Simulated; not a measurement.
# C4H5B: vertical energies of changing the electron count, by script

Aim: vertical energies of changing the electron count, for C4H5B, run from a script.

Program: an electronic-structure code, driven from Python. Level of theory: PBE/def2-SVPD. These are calculated values, not measurements.

## (1) The structure

Bond lengths: B1–C2 1.566 Å, C2–C3 1.333 Å, C2–C4 1.439 Å, C4–C5 1.206 Å, B1–H6 1.182 Å, B1–H7 1.182 Å, C3–H8 1.084 Å, C3–H9 1.084 Å, C5–H10 1.058 Å. Angles: B1–C2–C3 120.9°, B1–C2–C4 118.9°, C3–C2–C4 120.1°, C2–B1–H6 120.2°, C2–B1–H7 120.6°, H6–B1–H7 119.2°, C2–C3–H8 120.8°, C2–C3–H9 121.2°, H8–C3–H9 118.0°, C2–C4–C5 180.0°, C4–C5–H10 180.0°.

Input file c4h5b.xyz:

```xyz
10

B    -0.88210    1.37270   -0.10150
C    -0.24110   -0.04970    0.03460
C    -0.99600   -1.12070    0.27700
C     1.18460   -0.18750   -0.10650
C     2.37910   -0.30290   -0.22470
H    -0.20070    2.31400   -0.31660
H    -2.04980    1.51940    0.00910
H    -0.55030   -2.10390    0.37070
H    -2.07100   -1.03730    0.38630
H     3.42740   -0.40410   -0.32840
```

## (2) The script

The input, c4h5b_ip.py:

```python
'''Vertical ionisation energy and electron affinity of C4H5B.'''

from dataclasses import dataclass

import dft


@dataclass(frozen=True)
class Settings:
    basis: str = 'def2-SVPD'
    functional: str = 'pbe'


opts = Settings()


def total_energy(molecule, charge=0, unpaired=0):
    calc = molecule.calculation().basis(gaussian=opts.basis).functional(opts.functional).accuracy('high')
    if charge:
        calc = calc.charge(charge)
    if unpaired:
        calc = calc.spin('collinear', total=unpaired)
    return calc.run().report['free_energy_ev']


def main() -> None:
    c4h5b = dft.Crystal.molecule_from_extxyz('c4h5b.xyz')

    # delta-SCF style differences, no relaxation
    parent = total_energy(c4h5b, 0, 0)
    cation = total_energy(c4h5b, 1, 1)
    print(f'E(N)   = {parent:.5f} eV')
    print(f'E(N-1) = {cation:.5f} eV  (1 unpaired)')
    print(f'vertical ionisation energy {cation - parent:.3f} eV')
    anion = total_energy(c4h5b, -1, 1)
    print(f'E(N+1) = {anion:.5f} eV  (1 unpaired)')
    print(f'vertical electron affinity {parent - anion:.3f} eV' + ('' if anion < parent else ' (unbound in this basis)'))
    print(f'fundamental gap IP - EA = {cation + anion - 2 * parent:.3f} eV')


if __name__ == '__main__':
    main()
```

## (3) What the engine is handed

The engine receives this input (first run):

```yaml
crystal:
  periodic: [false, false, false]
  atoms:
    - { symbol: B, position_ang: [-0.8821, 1.3727, -0.1015] }
    - { symbol: C, position_ang: [-0.2411, -0.0497, 0.0346] }
    - { symbol: C, position_ang: [-0.996, -1.1207, 0.277] }
    - { symbol: C, position_ang: [1.1846, -0.1875, -0.1065] }
    - { symbol: C, position_ang: [2.3791, -0.3029, -0.2247] }
    - { symbol: H, position_ang: [-0.2007, 2.314, -0.3166] }
    - { symbol: H, position_ang: [-2.0498, 1.5194, 0.0091] }
    - { symbol: H, position_ang: [-0.5503, -2.1039, 0.3707] }
    - { symbol: H, position_ang: [-2.071, -1.0373, 0.3863] }
    - { symbol: H, position_ang: [3.4274, -0.4041, -0.3284] }
accuracy: high
basis:
  gaussian:
    orbitals: def2-SVPD
hamiltonian:
  xc: pbe
```

## (4) Running it

Command:

```
> python c4h5b_ip.py
```

Output:

```text
E(N)   = -4892.11188 eV
E(N-1) = -4882.54976 eV  (1 unpaired)
vertical ionisation energy 9.562 eV
E(N+1) = -4892.77850 eV  (1 unpaired)
vertical electron affinity 0.667 eV
fundamental gap IP - EA = 8.895 eV
```

Wall time 52 s (1 thread of Intel Xeon 6975P-C (Granite Rapids), shared host); peak memory 0.69 GiB.

## (5) What changed from run to run

The engine's inputs for the other runs:

Run 2, against run 1:

```diff
@@ -19,0 +20,4 @@
+magnetization:
+  spin_polarized: true
+  initial_magnetization: 1.0
+total_charge: 1.0
```

Run 3, against run 1:

```diff
@@ -19,0 +20,4 @@
+magnetization:
+  spin_polarized: true
+  initial_magnetization: 1.0
+total_charge: -1.0
```

Lines on the test bed's own set-up are left out of the output.

## (6) Run by run

One row for each of the 3 runs:

```
run            system  unpaired or total moment  energy (eV)  <S²>  SCF cycles  CPU time (s)
  1             C4H5B                   not set   -4892.1119  0.00          22            10
  2  C4H5B, charge +1                         1   -4882.5498  0.76          72            25
  3  C4H5B, charge -1                         1   -4892.7785  0.76          39            16
```

Totals carry meaning only in balanced differences at one level of theory.

## (7) Summary of results

| quantity | value |
| --- | --- |
| vertical ionisation energy | 9.562 eV |
| vertical electron affinity | 0.667 eV |
| runs compared | 3 |

The ionisation energy is a difference of two total energies at the neutral geometry. The anion lies below the neutral molecule at this geometry. At this unrelaxed geometry removing an electron costs 9.56 eV and adding one releases 0.67 eV. The geometry is a force-field or estimated start, not a minimum of this method, and the basis set is short of its limit. All parts are taken at fixed geometry, without zero-point energy. At an unrelaxed start these energies can be a whole eV from those at the minimum, and a small affinity can change sign.
